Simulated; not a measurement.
# TiI3 (ReO3 type): one cell, many starting occupations

Aim: start the open shells of TiI3 (ReO3 type) from different occupation matrices at one fixed cell, and see in which states the SCF ends. Cell and atoms stay fixed. The start comes from a prototype table, not from a measured structure.

Program: an electronic-structure code. Level of theory: DFT PBE+U (U_eff = 4 eV on Ti d), plane waves, PAW. These are calculated values, not measurements.

3 further runs of the same task are left out: 3 that didn't finish.

### Step 1. The system as given

It takes space group Pm-3m (No. 221, cubic). The conventional cell has a = 5.778 Å, b = 5.778 Å, c = 5.778 Å, α = 90.00°, β = 90.00°, γ = 90.00°. Ti (site symmetry m-3m) is surrounded by 6 I at 2.89 Å. I (site symmetry 4/mmm) is surrounded by 2 Ti at 2.89 Å.

As a file:

```cif
data_structure
_symmetry_space_group_name_H-M 'Pm-3m'
_symmetry_Int_Tables_number 221
_cell_length_a 5.7780
_cell_length_b 5.7780
_cell_length_c 5.7780
_cell_angle_alpha 90.000
_cell_angle_beta 90.000
_cell_angle_gamma 90.000
_cell_volume 192.90
loop_
_atom_site_label
_atom_site_type_symbol
_atom_site_symmetry_multiplicity
_atom_site_Wyckoff_symbol
_atom_site_fract_x
_atom_site_fract_y
_atom_site_fract_z
_atom_site_occupancy
Ti1 Ti 1 a 0.00000 0.00000 0.00000 1
I1 I 3 d 0.50000 0.00000 0.00000 1
```

Magnetic order typed: ferromagnetic.

The runs: from atoms, symmetry kept, no search; natural orbitals of the symmetric run, filled by rank; random orbitals: single harmonics, first filling; random orbitals: drawn by pairs, first filling.

### Step 2. From atoms, symmetry kept, no search

input.yaml reads:

```yaml
crystal:
  lattice:
    - [5.77801435, 0.0, 0.0]
    - [0.0, 5.77801435, 0.0]
    - [0.0, 0.0, 5.77801435]
  atoms:
    - { symbol: Ti, position: [0.0, 0.0, 0.0], spin: 1.0 }
    - { symbol: I, position: [0.5, 0.0, 0.0] }
    - { symbol: I, position: [0.0, 0.0, 0.5] }
    - { symbol: I, position: [0.0, 0.5, 0.0] }
basis:
  ecutwfc: 420
  ecutrho_ratio: 4
kpoints:
  mp_grid: { grid: [4, 4, 4] }
hamiltonian:
  xc: pbe
  hubbard: { sites: [{ site: 0, l: d, u_eff: 4.0 }] }
scf:
  occupations: { method: gaussian, width: 0.05 }
  lower_state_search: "off"
  max_iter: 150
output:
  forces: true
  stress: true
  eigenvalues: true
  populations: true
  hubbard: { sites: [{ site: 0, l: d }] }
magnetization:
  spin_polarized: true
```

The run is started by

```sh
$ dft run input.yaml --threads 2 --pin off --max-ram 3072MiB --backend cpu --events-out ev --progress --plain --runs-dir out
```

Output:

```text
Warning: RAYON_NUM_THREADS=2 ignored (pool sized by the plan → 2); use --threads N
Ti: projections on atomic orbitals take those of the free atom [Ne] 3s2 3p6 3d2 4s2, of charge +0.00 (hamiltonian.pseudopotentials.projection_atoms); the dataset's partial waves leave at most 4.1e-7 of an orbital's norm unspanned inside its sphere
I: projections on atomic orbitals take those of the free atom [Kr] 4d10 5s2 5p5, of charge +0.00 (hamiltonian.pseudopotentials.projection_atoms); the dataset's partial waves leave at most 9.4e-6 of an orbital's norm unspanned inside its sphere
Engine: dft, aarch64-unknown-linux-gnu
Pseudopotentials: kind: paw
Pseudopotential: Ti, paw, valence charge 12, recommended cutoff 420 eV (normal), Ti.paw
Pseudopotential: I, paw, valence charge 17, recommended cutoff 420 eV (normal), I.paw
Functional definition: PBE
  parameter kappa = 0.804
  parameter beta = 0.06672455060314922
  exchange = pbe_x(kappa = kappa, mu = beta*pi^2/3)
  correlation = pbe_c(beta = beta)
Crystal: 4 atoms, lattice volume = 192.902 Å³
Basis set: ecut = 420 eV, 3791 PW (Γ), exchange–correlation on 80×80×80 points (8 copies of the dense FFT grid, shifted against one another)
Bands: 39, of which v1, the nominal top of the filled ones, is band 32 counted from 1 (31 counted from 0)
Symmetry: 48 space group operations
Space group: Pm-3m (ITA 221), of the structure as read, at distance tolerance 5.8e-5 Å
Magnetic group: BNS 221.92 (UNI 1594), of the structure as read, at distance tolerance 5.8e-5 Å
k-points: 10 of 64
Non-local potential: Ti, projectors of the file, l = 0: 3, l = 1: 2, l = 2: 3, l = 3: 1
Non-local potential: I, projectors of the file, l = 0: 2, l = 1: 2, l = 2: 2, l = 3: 2
PAW form: soft (Blöchl's): semilocal exchange-correlation on the pseudo side does not see the compensation charge
PAW one-centre angular grid: Ti, 590 points (default); XC on 64 Gauss nodes
PAW one-centre angular grid: I, 590 points (default); XC on 64 Gauss nodes
Initial density: superposition of atomic densities (chi_scale 0.1, normalization cell, long waves kept (reshape's long-wave potential 0.01 eV rms))
Starting moments: Σ|m| = 1 μB on 1 of 4 sites
Initial wavefunctions: pseudopotential atomic-orbital guess
Functional: x = pbe(κ = 0.804, μ = 0.2195149727645171), c = pbe(β = 0.06672455060314922)
SCF iter   1: F=—  HF=-25037.429576 eV  |F-HF|=—  |Δ(HF+E_count)|=         —  Δρ=4.40e-2 (↑4.40e-2 ↓1.12e-2)  dr2=1.12e1  dr2_m=6.06e-1  M=1.380 μB ∫|m|=2.737 μB  β_m=1.00  ethr=3.10e-3  ⟨swp⟩=9.4  Hψ=3831  notcnv=0
preconditioner: auto → none  [metal: Δε(μ)=0.023 eV  Ē_g=7.020 eV  σ=0.050 eV  W_gap=0.26  n_scr=32 (ndim 8)  ℏωp=13.4 eV  f_vac=0.269  D(μ)=11.42/eV (n_scr^D=122)  sad-step TF]
SCF iter   2: F=—  HF=-25036.862494 eV  |F-HF|=—  |Δ(HF+E_count)|=   5.67e-1  Δρ=1.86e-2 (↑1.86e-2 ↓8.17e-3)  dr2=4.03e-1  dr2_m=2.42e-1  M=1.000 μB ∫|m|=1.909 μB  β_m=0.30  ethr=3.10e-3  ⟨swp⟩=3.5  Hψ=1715  notcnv=0  defer=37
SCF iter   3: F=—  HF=-25036.866039 eV  |F-HF|=—  |Δ(HF+E_count)|=   3.55e-3  Δρ=1.04e-2 (↑1.04e-2 ↓5.74e-3)  dr2=1.03e-1  dr2_m=9.11e-2  M=1.000 μB ∫|m|=1.994 μB  β_m=1.00  ethr=6.40e-4  ⟨swp⟩=2.6  Hψ=1151  notcnv=0  defer=43
SCF iter   4: F=—  HF=-25036.935033 eV  |F-HF|=—  |Δ(HF+E_count)|=   6.90e-2  Δρ=1.90e-3 (↑1.90e-3 ↓1.14e-3)  dr2=5.79e-3  dr2_m=1.61e-3  M=1.000 μB ∫|m|=2.022 μB  β_m=1.00  ethr=1.64e-4  ⟨swp⟩=2.8  Hψ=1530  notcnv=0  defer=43
SCF iter   5: F=—  HF=-25036.959650 eV  |F-HF|=—  |Δ(HF+E_count)|=   2.46e-2  Δρ=2.91e-3 (↑2.91e-3 ↓2.80e-4)  dr2=4.81e-3  dr2_m=3.69e-3  M=1.000 μB ∫|m|=2.003 μB  β_m=0.30  ethr=9.20e-6  ⟨swp⟩=2.0  Hψ=1458  notcnv=0  defer=43
SCF iter   6: F=—  HF=-25037.008933 eV  |F-HF|=—  |Δ(HF+E_count)|=   4.93e-2  Δρ=3.82e-3 (↑3.82e-3 ↓2.32e-4)  dr2=5.47e-3  dr2_m=6.65e-3  M=1.000 μB ∫|m|=2.025 μB  β_m=0.30  ethr=7.63e-6  ⟨swp⟩=1.9  Hψ=837  notcnv=0  defer=43
SCF iter   7: F=—  HF=-25037.058708 eV  |F-HF|=—  |Δ(HF+E_count)|=   4.98e-2  Δρ=4.67e-3 (↑4.67e-3 ↓9.97e-4)  dr2=1.56e-2  dr2_m=6.22e-3  M=1.000 μB ∫|m|=2.076 μB  β_m=1.00  ethr=7.63e-6  ⟨swp⟩=1.6  Hψ=913  notcnv=0  defer=43
SCF iter   8: F=—  HF=-25037.114722 eV  |F-HF|=—  |Δ(HF+E_count)|=   5.60e-2  Δρ=5.86e-3 (↑5.86e-3 ↓9.81e-4)  dr2=1.83e-1  dr2_m=1.21e-2  M=1.000 μB ∫|m|=2.329 μB  β_m=1.00  ethr=7.63e-6  ⟨swp⟩=2.0  Hψ=1464  notcnv=0  defer=43
SCF iter   9: F=—  HF=-25037.148762 eV  |F-HF|=—  |Δ(HF+E_count)|=   3.40e-2  Δρ=7.01e-3 (↑7.01e-3 ↓2.63e-3)  dr2=3.23e-1  dr2_m=8.71e-3  M=1.000 μB ∫|m|=2.521 μB  β_m=1.00  ethr=7.63e-6  ⟨swp⟩=2.3  Hψ=1363  notcnv=0  defer=42
SCF iter  10: F=—  HF=-25037.240383 eV  |F-HF|=—  |Δ(HF+E_count)|=   9.16e-2  Δρ=1.34e-2 (↑1.34e-2 ↓4.54e-3)  dr2=1.22e0  dr2_m=3.63e-2  M=1.080 μB ∫|m|=2.838 μB  β_m=1.00  ethr=7.63e-6  ⟨swp⟩=2.2  Hψ=1184  notcnv=0  defer=39
[... 8 lines left out ...]
spin-set hold released at iteration 17 (site moments' squared step at or under half its running peak, from the soft ceiling on): the magnetisation degrees of freedom join the quasi-Newton model from the next iteration; the mixer history was flushed
[... 5 lines left out ...]
SCF iter  23: F=—  HF=-25037.223961 eV  |F-HF|=—  |Δ(HF+E_count)|=   4.00e-2  Δρ=9.32e-3 (↑9.32e-3 ↓1.23e-3)  dr2=3.86e-1  dr2_m=3.09e-2  M=1.003 μB ∫|m|=2.838 μB  β_m=0.82  ethr=7.63e-6  ⟨swp⟩=2.4  Hψ=1336  notcnv=0  defer=35
SCF iter  24: F=—  HF=-25037.190317 eV  |F-HF|=—  |Δ(HF+E_count)|=   3.36e-2  Δρ=1.57e-3 (↑1.57e-3 ↓5.00e-4)  dr2=9.78e-3  dr2_m=1.56e-3  M=1.000 μB ∫|m|=2.407 μB  β_m=0.73  ethr=7.63e-6  ⟨swp⟩=3.0  Hψ=1681  notcnv=0  defer=36
SCF iter  25: F=—  HF=-25037.192533 eV  |F-HF|=—  |Δ(HF+E_count)|=   2.22e-3  Δρ=2.46e-3 (↑2.46e-3 ↓4.55e-4)  dr2=2.57e-2  dr2_m=2.28e-3  M=1.000 μB ∫|m|=2.547 μB  β_m=0.87  ethr=7.63e-6  ⟨swp⟩=2.1  Hψ=1159  notcnv=0  defer=36  recentre
SCF iter  26: F=—  HF=-25037.192522 eV  |F-HF|=—  |Δ(HF+E_count)|=   1.15e-5  Δρ=2.60e-3 (↑2.60e-3 ↓2.40e-4)  dr2=2.89e-2  dr2_m=3.09e-3  M=1.000 μB ∫|m|=2.339 μB  β_m=0.62  ethr=7.63e-6  ⟨swp⟩=2.1  Hψ=1188  notcnv=0  defer=36
SCF iter  27: F=—  HF=-25037.191715 eV  |F-HF|=—  |Δ(HF+E_count)|=   8.06e-4  Δρ=1.71e-4 (↑1.71e-4 ↓1.20e-4)  dr2=2.00e-5  dr2_m=3.22e-5  M=1.000 μB ∫|m|=2.414 μB  β_m=0.81  ethr=7.63e-6  ⟨swp⟩=2.0  Hψ=1029  notcnv=0  defer=36
SCF iter  28: F=—  HF=-25037.191858 eV  |F-HF|=—  |Δ(HF+E_count)|=   1.43e-4  Δρ=2.63e-4 (↑2.63e-4 ↓1.95e-5)  dr2=2.62e-4  dr2_m=3.45e-5  M=1.000 μB ∫|m|=2.390 μB  β_m=0.81  ethr=3.17e-8  ⟨swp⟩=3.3  Hψ=1664  notcnv=0  defer=37
SCF iter  29: F=—  HF=-25037.191864 eV  |F-HF|=—  |Δ(HF+E_count)|=   5.90e-6  Δρ=1.64e-4 (↑1.64e-4 ↓2.39e-6)  dr2=1.05e-4  dr2_m=1.19e-5  M=1.000 μB ∫|m|=2.389 μB  β_m=0.90  ethr=3.17e-8  ⟨swp⟩=2.4  Hψ=961  notcnv=0  defer=39
SCF iter  30: F=—  HF=-25037.191861 eV  |F-HF|=—  |Δ(HF+E_count)|=   3.29e-6  Δρ=1.76e-5 (↑1.76e-5 ↓2.34e-6)  dr2=1.45e-6  dr2_m=1.31e-7  M=1.000 μB ∫|m|=2.392 μB  β_m=0.81  ethr=3.17e-8  ⟨swp⟩=2.0  Hψ=936  notcnv=0  defer=39
SCF iter  31: F=—  HF=-25037.191861 eV  |F-HF|=—  |Δ(HF+E_count)|=   3.01e-8  Δρ=6.68e-6 (↑6.68e-6 ↓6.59e-7)  dr2=1.67e-7  dr2_m=2.13e-8  M=1.000 μB ∫|m|=2.393 μB  β_m=0.81  ethr=2.30e-9  ⟨swp⟩=2.1  Hψ=921  notcnv=0  defer=39
SCF iter  32: F=-25037.191861 eV  HF=-25037.191861 eV  |F-HF|=2.02e-9  |Δ(HF+E_count)|=   5.81e-9  Δρ=7.91e-7 (↑7.91e-7 ↓9.08e-8)  dr2=2.52e-9  dr2_m=2.90e-10  M=1.000 μB ∫|m|=2.393 μB  ethr=1.59e-10  ⟨swp⟩=12.3  Hψ=3359  notcnv=0
SCF 1 converged in 32 iterations: F = -25037.191861 eV  dr2 = 2.52e-9
SCF converged after 32 iterations
Magnetization: 1.0000 μB (32.0000 up, 31.0000 down)
Absolute magnetization: 2.3937 μB (∫|ρ↑−ρ↓|, with the PAW one-centre terms)
Spin contamination: 0.4502 ħ² per cell (⟨S²⟩ above its minimum at these occupations)
Per-site moments (μB) at R_I (Å): [(1.4180963563962448, 1.1917154596875), (-0.15662979362259358, 1.1917154596875), (-0.15662979362259377, 1.1917154596875), (-0.1566297936225937, 1.1917154596875)]
Free energy (F): -25037.191861 eV
Harris-Foulkes:  -25037.191861 eV  (|F-HF|=2.02e-9)
Internal energy: -25037.171935 eV  (E = F + TS)
E sigma→0 (E₀):  -25037.181898 eV
Entropy (-TS):   -0.019926 eV (-4.981 meV/atom)
Fermi energy:    2.931777 eV
--- Per-component energies (eV) ---
  E_band       = -1562.081616
  E_kinetic    = 832.698152
  E_local      = -9103.898792  (includes V_loc(G=0)·N_el)
  E_nonlocal   = -261.195392
  E_hartree    = 4447.584303
  E_xc         = -478.175169
  E_vxc        = -502.963970  (∫ρ·V_xc dr)
  E_hubbard    = 2.803647  (on-site DFT+U / exact-exchange correction)
  E_vhub       = 0.425388  (the Hubbard potential's part of the band-sum identity)
  E_paw        = -15497.658030  (= ΣΔE_a)
  E_vpaw       = -1422.314001  (= ΣTr[D̂ρ^β])
  E_aug_tail   = 0.000092  (compensation charges beyond the density's cutoff)
  E_ewald      = -4979.330747
  E_smearing   = -0.019926  (= −TS)
  E_closure    = 0.000000  (closes the sum)
  Σ components = -25037.191861   (vs F -25037.191861, Δ=0.00e0)
--- Forces (eV/Å), atoms counted from 1 ---
  atom   1  Ti    -0.00000000     0.00000000    -0.00000000
  atom   2  I      0.00000000    -0.00000000     0.00000000
  atom   3  I      0.00000000     0.00000000     0.00000000
  atom   4  I      0.00000000     0.00000000     0.00000000
  max |Σ_I F_I| component: 4.42e-29 eV/Å
--- Stress (GPa, compression-positive) ---
       -0.377182       0.000000      -0.000000
        0.000000      -0.377182       0.000000
        0.000000       0.000000      -0.377182
  P = ⅓ Tr σ = -0.3772 GPa (-3.772 kbar)
--- Band table (eV; the first three rows and the last of 20) ---
  k-point 0 ↑: bands = ["-55.3829", "-41.2428", "-41.2420", "-41.2420", "-41.2029", "-41.2029", "-41.2029", "-41.2012", "-41.2012", "-41.2012", "-41.1163", "-41.1163", "-41.1160", "-41.1160", "-41.1160", "-41.1156", "-31.6157", "-31.6157", "-31.6157", "-9.2691", "-8.4604", "-8.4604", "-0.2305", "-0.2305", "-0.2305", "2.0954", "2.0954", "2.0954", "2.1537", "2.1537", "2.1537", "2.3846", "2.3846", "2.3846", "4.6118", "4.6118", "5.2390", "7.6139", "9.5750"]
  k-point 1 ↑: bands = ["-55.3829", "-41.2429", "-41.2423", "-41.2420", "-41.2029", "-41.2027", "-41.2027", "-41.2015", "-41.2015", "-41.2012", "-41.1163", "-41.1162", "-41.1160", "-41.1160", "-41.1160", "-41.1157", "-31.6157", "-31.6157", "-31.6152", "-9.1726", "-8.5524", "-8.4582", "-0.3213", "-0.1287", "-0.1287", "1.4005", "1.4005", "1.7399", "2.0094", "2.1563", "2.2663", "2.2663", "2.9144", "2.9144", "4.6147", "4.7855", "6.4301", "8.1838", "9.6702"]
  k-point 2 ↑: bands = ["-55.3828", "-41.2431", "-41.2425", "-41.2420", "-41.2029", "-41.2021", "-41.2021", "-41.2020", "-41.2020", "-41.2012", "-41.1163", "-41.1160", "-41.1160", "-41.1160", "-41.1160", "-41.1158", "-31.6157", "-31.6157", "-31.6147", "-9.0251", "-8.6975", "-8.4561", "-0.3974", "0.0147", "0.0147", "1.0100", "1.0100", "1.3083", "1.9277", "2.1589", "2.2750", "2.2750", "3.2005", "3.2005", "4.6173", "4.8108", "8.5568", "8.9580", "9.0845"]
  k-point 9 ↓: bands = ["-54.0098", "-41.2664", "-41.2664", "-41.2664", "-41.2274", "-41.2274", "-41.2274", "-41.2271", "-41.2271", "-41.2271", "-41.1506", "-41.1504", "-41.1504", "-41.1504", "-41.1503", "-41.1503", "-30.2418", "-30.2418", "-30.2418", "-8.8248", "-8.8248", "-8.8248", "-1.8073", "0.4371", "0.4371", "0.4371", "0.7283", "0.7283", "2.7366", "2.7366", "2.7366", "6.6182", "6.6182", "6.6182", "7.3850", "7.3850", "7.9335", "8.2528", "8.2528"]
Occupation matrices written to <dir>
--- Löwdin populations: 4 sites ---
  site symbol       q [e]    m [muB]
     0     Ti     11.1214     1.7564
     1      I     17.2451    -0.2611
     2      I     17.2451    -0.2611
     3      I     17.2451    -0.2611
  spilling = 0.002274 (of n_electrons = 63.000000)
--- Occupation matrices: 1 shell (run DFT+U table (all-electron-ortho-atomic); ε = 1.35e-3) ---
  Ti0 d_3D: site group Oh (m-3m)
  Ti0 d_3D up     Tr n = 2.1590  λ = 0.183 0.183 0.598 0.598 0.598  [2× z2 0.50 (Eg 1.00) Eg(1.00) | 3× xz 0.33 (T2g 1.00) T2g(1.00)]
  Ti0 d_3D dn     Tr n = 0.4319  λ = 0.045 0.045 0.045 0.148 0.148  [3× xz 0.33 (T2g 1.00) T2g(1.00) | 2× z2 0.50 (Eg 1.00) Eg(1.00)]
  Tr n, λ and their labels are of the run-group-symmetrised matrices; stabiliser: 48 of 96 elements of G0×{1,Θ} (closed), max defect 1.1e-15 at τ = 2.9e-4
```

Wall time 17 s (2 threads of Arm Neoverse V2, shared host); peak memory 0.54 GiB.

Result: no gap, pressure -0.4 GPa, moments in spheres Ti 1.42; I -0.16 μB, largest force component 0.00 eV/Å, 48 symmetry operations imposed.

How the shells are filled (orbitals counted by the eigenvalues of the occupation matrices):

| shell | channel | electrons | over 0.8 | 0.2 to 0.8 | under 0.2 |
| --- | --- | --- | --- | --- | --- |
| Ti 3d (atom 1) | up | 2.16 | 0 | 3 | 2 |
| Ti 3d (atom 1) | down | 0.43 | 0 | 0 | 5 |

(Part 1 of 4 ends here.)
